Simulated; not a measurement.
# AlIn4Si: a trial structure relaxed, part 3 of 3

Where does AlIn4Si go from the start given, MgInCu4 type (F-43m, No. 216)?

DFT PBE, scalar-relativistic, plane waves, PAW. The steps go on from the part before.

## Step 4: The relaxation


input.yaml reads:

```yaml
crystal:
  lattice:
    - [0.0, 4.2943164231, 4.2943164231]
    - [4.2943164231, 0.0, 4.2943164231]
    - [4.2943164231, 4.2943164231, 0.0]
  atoms:
    - { symbol: Al, position: [0.0, 0.0, 0.0] }
    - { symbol: In, position: [0.1249280536, 0.6250239821, 0.6250239821] }
    - { symbol: In, position: [0.6250239821, 0.6250239821, 0.6250239821] }
    - { symbol: In, position: [0.6250239821, 0.1249280536, 0.6250239821] }
    - { symbol: In, position: [0.6250239821, 0.6250239821, 0.1249280536] }
    - { symbol: Si, position: [0.25, 0.25, 0.25] }
basis:
  ecutwfc: 420
kpoints:
  mp_grid: { grid: [8, 8, 8] }
hamiltonian:
  xc: pbe
scf:
  occupations: { method: gaussian, width: 0.1 }
output:
  forces: true
  stress: true
  eigenvalues: true
relax:
  adjacent_minimum: "off"
  f_tol: 0.01
  max_steps: 80
  cell: { stress_tol: 0.05 }
```

Command:

```console
$ dft run input.yaml --threads 1 --pin off --max-ram 2560MiB --backend cpu --events-out ev --progress --plain --runs-dir out
```

Output:

```text
Warning: RAYON_NUM_THREADS=1 ignored (pool sized by the plan → 1); use --threads N
Engine: dft, aarch64-unknown-linux-gnu
Pseudopotentials: kind: paw
Pseudopotential: Al, paw, valence charge 3, recommended cutoff 420 eV (normal), Al.paw
Pseudopotential: In, paw, valence charge 13, recommended cutoff 420 eV (normal), In.paw
Pseudopotential: Si, paw, valence charge 4, recommended cutoff 420 eV (normal), Si.paw
Functional definition: PBE
  parameter kappa = 0.804
  parameter beta = 0.06672455060314922
  exchange = pbe_x(kappa = kappa, mu = beta*pi^2/3)
  correlation = pbe_c(beta = beta)
Crystal: 6 atoms, lattice volume = 158.384 Å³
Basis set: ecut = 420 eV, 3119 PW (Γ), exchange–correlation on 90×90×90 points (8 copies of the dense FFT grid, shifted against one another)
Bands: 36, of which v1, the nominal top of the filled ones, is band 30 counted from 1 (29 counted from 0)
Symmetry: 24 space group operations
Space group: F-43m (ITA 216), of the structure as read, at distance tolerance 5.4e-5 Å
k-points: 29 of 512 (time reversal used)
Non-local potential: Al, projectors of the file, l = 0: 2, l = 1: 2, l = 2: 1
Non-local potential: In, projectors of the file, l = 0: 2, l = 1: 2, l = 2: 2, l = 3: 2
Non-local potential: Si, projectors of the file, l = 0: 2, l = 1: 2, l = 2: 2
PAW form: soft (Blöchl's): semilocal exchange-correlation on the pseudo side does not see the compensation charge
PAW one-centre angular grid: Al, 110 points (default); XC on 64 Gauss nodes
PAW one-centre angular grid: In, 590 points (default); XC on 64 Gauss nodes
PAW one-centre angular grid: Si, 110 points (default); XC on 64 Gauss nodes
Initial density: superposition of atomic densities (neutral atoms: chi_scale 0, normalization atom), corrected by the library's trained network
Initial wavefunctions: pseudopotential atomic-orbital guess
Functional: x = pbe(κ = 0.804, μ = 0.2195149727645171), c = pbe(β = 0.06672455060314922)
SCF iter   1: F=—  HF=-23561.595462 eV  |F-HF|=—  |Δ(HF+E_count)|=         —  Δρ=7.68e-4  dr2=1.23e-3  ethr=1.77e-3  ⟨swp⟩=6.2  Hψ=4214  notcnv=0
preconditioner: auto → Kerker (q_TF=auto, 2.314 Å⁻¹)  [metal: Δε(μ)=0.038 eV  Ē_g=12.992 eV  σ=0.100 eV  W_gap=0.21  n_scr=26 (ndim 8)  ℏωp=22.7 eV  f_vac=0.000  D(μ)=4.62/eV (n_scr^D=26)]
SCF iter   2: F=—  HF=-23561.596819 eV  |F-HF|=—  |Δ(HF+E_count)|=   1.36e-3  Δρ=4.79e-4  dr2=5.10e-4  ethr=2.09e-6  ⟨swp⟩=2.5  Hψ=2160  notcnv=0
SCF iter   3: F=—  HF=-23561.596945 eV  |F-HF|=—  |Δ(HF+E_count)|=   1.26e-4  Δρ=1.46e-4  dr2=5.77e-5  ethr=8.65e-7  ⟨swp⟩=2.0  Hψ=1288  notcnv=0
SCF iter   4: F=—  HF=-23561.596970 eV  |F-HF|=—  |Δ(HF+E_count)|=   2.54e-5  Δρ=3.65e-5  dr2=3.99e-6  ethr=9.77e-8  ⟨swp⟩=2.7  Hψ=1939  notcnv=0
SCF iter   5: F=—  HF=-23561.596970 eV  |F-HF|=—  |Δ(HF+E_count)|=   2.11e-7  Δρ=8.31e-6  dr2=1.37e-7  ethr=6.76e-9  ⟨swp⟩=2.0  Hψ=1291  notcnv=0
SCF iter   6: F=-23561.596970 eV  HF=-23561.596970 eV  |F-HF|=5.47e-9  |Δ(HF+E_count)|=   4.93e-8  Δρ=2.40e-6  dr2=1.58e-8  ethr=1.69e-10  ⟨swp⟩=7.7  Hψ=4203  notcnv=0
SCF 1 converged in 6 iterations: F = -23561.596970 eV  dr2 = 1.58e-8
relax step   1: F+E_penalty+E_count = -23561.59697044 eV  Δ(F+E_penalty+E_count) = +0.000e0 eV  max|allowed force component| = 2.206e-2 eV/Å  Δτ_max = 0.0000 Å  P = -0.248 GPa  Ω = 158.384 Å³  (6 SCF iters, dr2 threshold 1.00e-7 eV, accepted)
Crystal: 6 atoms, lattice volume = 157.425 Å³
Initial density: handed on by an earlier stage of this run
Initial wavefunctions: those handed on with the density
iter 1 solved again at ethr=1.93e-7 eV; its pass at ethr=3.10e-3 eV (dr2=1.14e-4 eV) is discarded
SCF iter   1: F=—  HF=-23561.597964 eV  |F-HF|=—  |Δ(HF+E_count)|=         —  Δρ=2.49e-4  dr2=9.87e-5  ethr=1.93e-7  ⟨swp⟩=3.0  Hψ=5524  notcnv=0
preconditioner: auto → Kerker (q_TF=auto, 2.317 Å⁻¹)  [metal: Δε(μ)=0.035 eV  Ē_g=13.003 eV  σ=0.100 eV  W_gap=0.19  n_scr=26 (ndim 8)  ℏωp=22.7 eV  f_vac=0.000  D(μ)=4.51/eV (n_scr^D=26)]
SCF iter   2: F=—  HF=-23561.597935 eV  |F-HF|=—  |Δ(HF+E_count)|=   2.96e-5  Δρ=1.22e-4  dr2=2.39e-5  ethr=1.67e-7  ⟨swp⟩=2.2  Hψ=1897  notcnv=0
SCF iter   3: F=—  HF=-23561.597931 eV  |F-HF|=—  |Δ(HF+E_count)|=   4.16e-6  Δρ=3.18e-5  dr2=1.79e-6  ethr=4.04e-8  ⟨swp⟩=2.1  Hψ=1805  notcnv=0
SCF iter   4: F=-23561.597931 eV  HF=-23561.597931 eV  |F-HF|=1.90e-9  |Δ(HF+E_count)|=   1.24e-7  Δρ=4.17e-6  dr2=2.70e-8  ethr=2.61e-10  ⟨swp⟩=4.4  Hψ=4801  notcnv=0
SCF 2 converged in 4 iterations: F = -23561.597931 eV  dr2 = 2.70e-8
relax step   2: F+E_penalty+E_count = -23561.59793056 eV  Δ(F+E_penalty+E_count) = -9.601e-4 eV  max|allowed force component| = 2.635e-2 eV/Å  Δτ_max = 0.0047 Å  P = -0.021 GPa  Ω = 157.425 Å³  energy of the carried Pulay correction = +2.118e-4 eV  (4 SCF iters, dr2 threshold 1.54e-7 eV, accepted)
Crystal: 6 atoms, lattice volume = 157.333 Å³
iter 1 solved again at ethr=3.57e-8 eV; its pass at ethr=3.10e-3 eV (dr2=2.11e-5 eV) is discarded
SCF iter   1: F=—  HF=-23561.598207 eV  |F-HF|=—  |Δ(HF+E_count)|=         —  Δρ=1.25e-4  dr2=2.63e-5  ethr=3.57e-8  ⟨swp⟩=3.0  Hψ=5473  notcnv=0
preconditioner: auto → Kerker (q_TF=auto, 2.317 Å⁻¹)  [metal: Δε(μ)=0.036 eV  Ē_g=13.008 eV  σ=0.100 eV  W_gap=0.20  n_scr=26 (ndim 8)  ℏωp=22.7 eV  f_vac=0.000  D(μ)=4.54/eV (n_scr^D=26)]
SCF iter   2: F=—  HF=-23561.598195 eV  |F-HF|=—  |Δ(HF+E_count)|=   1.17e-5  Δρ=5.39e-5  dr2=5.93e-6  ethr=3.57e-8  ⟨swp⟩=2.0  Hψ=1630  notcnv=0
SCF iter   3: F=—  HF=-23561.598194 eV  |F-HF|=—  |Δ(HF+E_count)|=   1.07e-6  Δρ=1.19e-5  dr2=3.39e-7  ethr=1.00e-8  ⟨swp⟩=2.0  Hψ=1885  notcnv=0
SCF iter   4: F=-23561.598194 eV  HF=-23561.598194 eV  |F-HF|=7.16e-9  |Δ(HF+E_count)|=   2.13e-8  Δρ=2.05e-6  dr2=1.34e-8  ethr=7.36e-11  ⟨swp⟩=6.4  Hψ=4466  notcnv=0
SCF 3 converged in 4 iterations: F = -23561.598194 eV  dr2 = 1.34e-8
relax step   3: F+E_penalty+E_count = -23561.59819373 eV  Δ(F+E_penalty+E_count) = -2.632e-4 eV  max|allowed force component| = 2.122e-4 eV/Å  Δτ_max = 0.0026 Å  P = -0.003 GPa  Ω = 157.333 Å³  energy of the carried Pulay correction = +2.321e-4 eV  (4 SCF iters, dr2 threshold 4.34e-8 eV, accepted)
Initial wavefunctions: pseudopotential atomic-orbital guess (no wavefunctions were taken with the density)
iter 1 solved again at ethr=4.40e-8 eV; its pass at ethr=3.10e-3 eV (dr2=2.60e-5 eV) is discarded
SCF iter   1: F=—  HF=-23561.597914 eV  |F-HF|=—  |Δ(HF+E_count)|=         —  Δρ=1.11e-5  dr2=4.95e-8  ethr=4.40e-8  ⟨swp⟩=3.8  Hψ=7393  notcnv=0
SCF iter   2: F=—  HF=-23561.597950 eV  |F-HF|=—  |Δ(HF+E_count)|=   3.66e-5  Δρ=5.44e-6  dr2=1.51e-8  ethr=8.40e-11  ⟨swp⟩=2.0  Hψ=1897  notcnv=0
SCF iter   3: F=—  HF=-23561.597950 eV  |F-HF|=—  |Δ(HF+E_count)|=   7.23e-9  Δρ=1.34e-6  dr2=2.57e-9  ethr=2.56e-11  ⟨swp⟩=2.8  Hψ=1946  notcnv=0
SCF iter   4: F=—  HF=-23561.597950 eV  |F-HF|=—  |Δ(HF+E_count)|=  1.09e-10  Δρ=2.09e-7  dr2=1.03e-10  ethr=4.35e-12  ⟨swp⟩=2.4  Hψ=1566  notcnv=0
SCF iter   5: F=-23561.597950 eV  HF=-23561.597950 eV  |F-HF|=1.82e-11  |Δ(HF+E_count)|=  1.46e-11  Δρ=5.59e-8  dr2=5.88e-12  ethr=1.00e-12  ⟨swp⟩=5.5  Hψ=3802  notcnv=0
SCF 4 converged in 5 iterations: F = -23561.597950 eV  dr2 = 5.88e-12
relax step   4: F+E_penalty+E_count = -23561.59795047 eV  Δ(F+E_penalty+E_count) = +2.433e-4 eV  max|allowed force component| = 2.073e-4 eV/Å  Δτ_max = 0.0000 Å  P = -0.003 GPa  Ω = 157.333 Å³  stress off target by 2.61e-3 GPa  SCF on the basis re-selected at this cell (its energy is not comparable with the rows above)  (5 SCF iters)
basis re-selected at this cell: Δ(F+E_penalty+E_count) = +2.433e-4 eV, ΔP = -0.000 GPa vs the last step (what re-selecting the basis moved, of the pressure what is left beyond the Pulay correction that the steps carried, after the strain that the cell walked since its last selection, with what the two solves' SCF thresholds leave and, on support functions, any second-order correction that the steps lacked; it is no measure of the basis error at this ecutwfc). This SCF's stress stands 2.61e-3 GPa from its target on what of the cell is left free (relax.cell.stress_tol is 5.00e-2 GPa) and its largest allowed force component is 2.07e-4 eV/Å (relax.f_tol is 1.00e-2 eV/Å): within both
SCF converged after 5 iterations
Free energy (F): -23561.597950 eV
Harris-Foulkes:  -23561.597950 eV  (|F-HF|=1.82e-11)
Internal energy: -23561.575247 eV  (E = F + TS)
E sigma→0 (E₀):  -23561.586599 eV
Entropy (-TS):   -0.022703 eV (-3.784 meV/atom)
Fermi energy:    8.171307 eV
--- Per-component energies (eV) ---
  E_band       = -176.381936
  E_kinetic    = 1019.053361
  E_local      = -5616.392504  (includes V_loc(G=0)·N_el)
  E_nonlocal   = 1501.642535
  E_hartree    = 2295.713337
  E_xc         = -954.181181
  E_vxc        = -469.330029  (∫ρ·V_xc dr)
  E_paw        = -17588.457643  (= ΣΔE_a)
  E_vpaw       = -1202.781992  (= ΣTr[D̂ρ^β])
  E_aug_tail   = 0.000109  (compensation charges beyond the density's cutoff)
  E_ewald      = -4218.953260
  E_smearing   = -0.022703  (= −TS)
  E_closure    = 0.000000  (closes the sum)
  Σ components = -23561.597950   (vs F -23561.597950, Δ=0.00e0)
--- Forces (eV/Å), atoms counted from 1 ---
  atom   1  Al    -0.00000000    -0.00000000    -0.00000000
  atom   2  In     0.00020733    -0.00020733    -0.00020733
  atom   3  In     0.00020733     0.00020733     0.00020733
  atom   4  In    -0.00020733     0.00020733    -0.00020733
  atom   5  In    -0.00020733    -0.00020733     0.00020733
  atom   6  Si     0.00000000     0.00000000     0.00000000
  max |Σ_I F_I| component: 2.88e-17 eV/Å
--- Stress (GPa, compression-positive) ---
       -0.002613      -0.000000      -0.000000
       -0.000000      -0.002613       0.000000
       -0.000000       0.000000      -0.002613
  P = ⅓ Tr σ = -0.0026 GPa (-0.026 kbar)
--- Band table (eV; the first three rows and the last of 29) ---
  k-point 0: bands = ["-7.0633", "-6.8115", "-6.8115", "-6.8115", "-6.7716", "-6.7716", "-6.5015", "-6.5015", "-6.5015", "-6.2841", "-6.2841", "-6.2841", "-6.2610", "-6.2610", "-6.2187", "-6.2187", "-6.2187", "-6.0127", "-6.0127", "-6.0127", "-1.4405", "2.5326", "4.4397", "5.4745", "5.4745", "5.4745", "5.7438", "5.7592", "5.7592", "5.7592", "7.9386", "7.9386", "7.9386", "8.1333", "8.1333", "12.8322"]
  k-point 1: bands = ["-7.0424", "-6.8055", "-6.7980", "-6.7980", "-6.7570", "-6.7570", "-6.5011", "-6.4942", "-6.4942", "-6.2906", "-6.2906", "-6.2843", "-6.2651", "-6.2651", "-6.2454", "-6.2205", "-6.2205", "-6.0400", "-6.0400", "-6.0127", "-1.3468", "2.3720", "3.8183", "5.0589", "5.1572", "5.1572", "5.7308", "6.1614", "6.1614", "7.0550", "7.2651", "7.2651", "8.3739", "9.0845", "9.0845", "12.2025"]
  k-point 2: bands = ["-6.9903", "-6.7830", "-6.7821", "-6.7821", "-6.6941", "-6.6941", "-6.5003", "-6.4728", "-6.4728", "-6.3196", "-6.3167", "-6.3167", "-6.2847", "-6.2704", "-6.2704", "-6.2284", "-6.2284", "-6.1115", "-6.1115", "-6.0127", "-1.0666", "1.8017", "3.1152", "4.7256", "4.8872", "4.8872", "6.1528", "6.1651", "6.1651", "7.3964", "7.3964", "8.6949", "9.3992", "10.2610", "10.2610", "11.0363"]
  k-point 28: bands = ["-6.7293", "-6.7254", "-6.7250", "-6.7250", "-6.5319", "-6.5286", "-6.5052", "-6.5042", "-6.4128", "-6.4123", "-6.3984", "-6.3974", "-6.3418", "-6.3399", "-6.2817", "-6.2816", "-6.2340", "-6.2339", "-6.1918", "-6.1913", "0.8143", "0.8424", "0.8649", "2.3595", "4.7105", "5.7093", "6.1341", "6.3896", "9.0464", "9.4561", "9.4575", "10.0527", "10.1200", "10.1287", "10.5137", "10.8110"]
--- Relaxed structure (3 steps of the walk, 3 accepted, 1 SCFs on fresh bases) ---
  F+E_penalty+E_count = -23561.59795047 eV   max|allowed force component| = 2.073e-4 eV/Å   (the final SCF, on the basis selected at the relaxed cell)
  cell:  # Å, volume = 157.3331 Å³
    - [2.1655331139806255e-33, 4.284795010252803, 4.284795010252803]
    - [4.284795010252803, 5.22275633371798e-33, 4.284795010252803]
    - [4.284795010252803, 4.284795010252803, 8.356410133948768e-33]
  atoms:
    - { symbol: Al, position: [-1.967282307976668e-17, -1.96559914964107e-17, -1.9647575704732715e-17] }
    - { symbol: In, position: [0.1253602446257983, 0.6248799184580672, 0.6248799184580672] }
    - { symbol: In, position: [0.6248799184580672, 0.6248799184580672, 0.6248799184580672] }
    - { symbol: In, position: [0.6248799184580672, 0.1253602446257983, 0.6248799184580672] }
    - { symbol: In, position: [0.6248799184580672, 0.6248799184580672, 0.1253602446257983] }
    - { symbol: Si, position: [0.24999999999999994, 0.24999999999999994, 0.24999999999999994] }
```

It took 62 s on 1 thread of Arm Neoverse V1, shared host; peak memory 0.45 GiB.

Relaxation path:

```csv
step,E - E(step 1) (eV/cell),largest force component (eV/Å),pressure (GPa),volume (Å³)
1,0.0000,0.0221,-0.25,158.38
2,-0.0010,0.0264,-0.02,157.42
3,-0.0012,0.0002,0.00,157.33
4,-0.0010,0.0002,0.00,157.33
```

Step 1 is the start. Step 4 repeats the geometry before it on a plane-wave basis chosen anew for that cell, so its energy need not be comparable with the rows above.

Lengths and angles in the start's conventional setting:

|  | before | after | change |
| --- | --- | --- | --- |
| a (Å) | 8.589 | 8.570 | -0.2 % |
| b (Å) | 8.589 | 8.570 | -0.2 % |
| c (Å) | 8.589 | 8.570 | -0.2 % |
| volume (Å³/atom) | 26.40 | 26.22 | -0.7 % |
| shortest distance (Å) | 3.036 | 3.027 | -0.3 % |
| space group (0.01 Å) | F-43m | F-43m | same |

The run keeps the 24 symmetry operations of the start, so it could not have lowered the symmetry.

## Step 5: Results

The summary covers parts 1 to 3. Changes of volume or cell count from the first structure of part 1.

Formation energies count from the elements, computed with the same settings in runs not shown here.

| quantity | value |
| --- | --- |
| cell (conventional) | a = 8.570 Å, b = 8.570 Å, c = 8.570 Å, α = 90.00°, β = 90.00°, γ = 90.00° |
| space group | F-43m (No. 216) |
| volume | 26.22 Å³/atom |
| gap on the mesh | none (metal) |
| formation energy from the elements | +0.518 eV/atom |

What this shows: The space group stayed F-43m, and from the first guess the volume went from 19.96 to 26.22 Å³/atom. The formation energy of +0.52 eV/atom is positive, so the elements lie lower than this structure; another structure of the compound can lie lower.
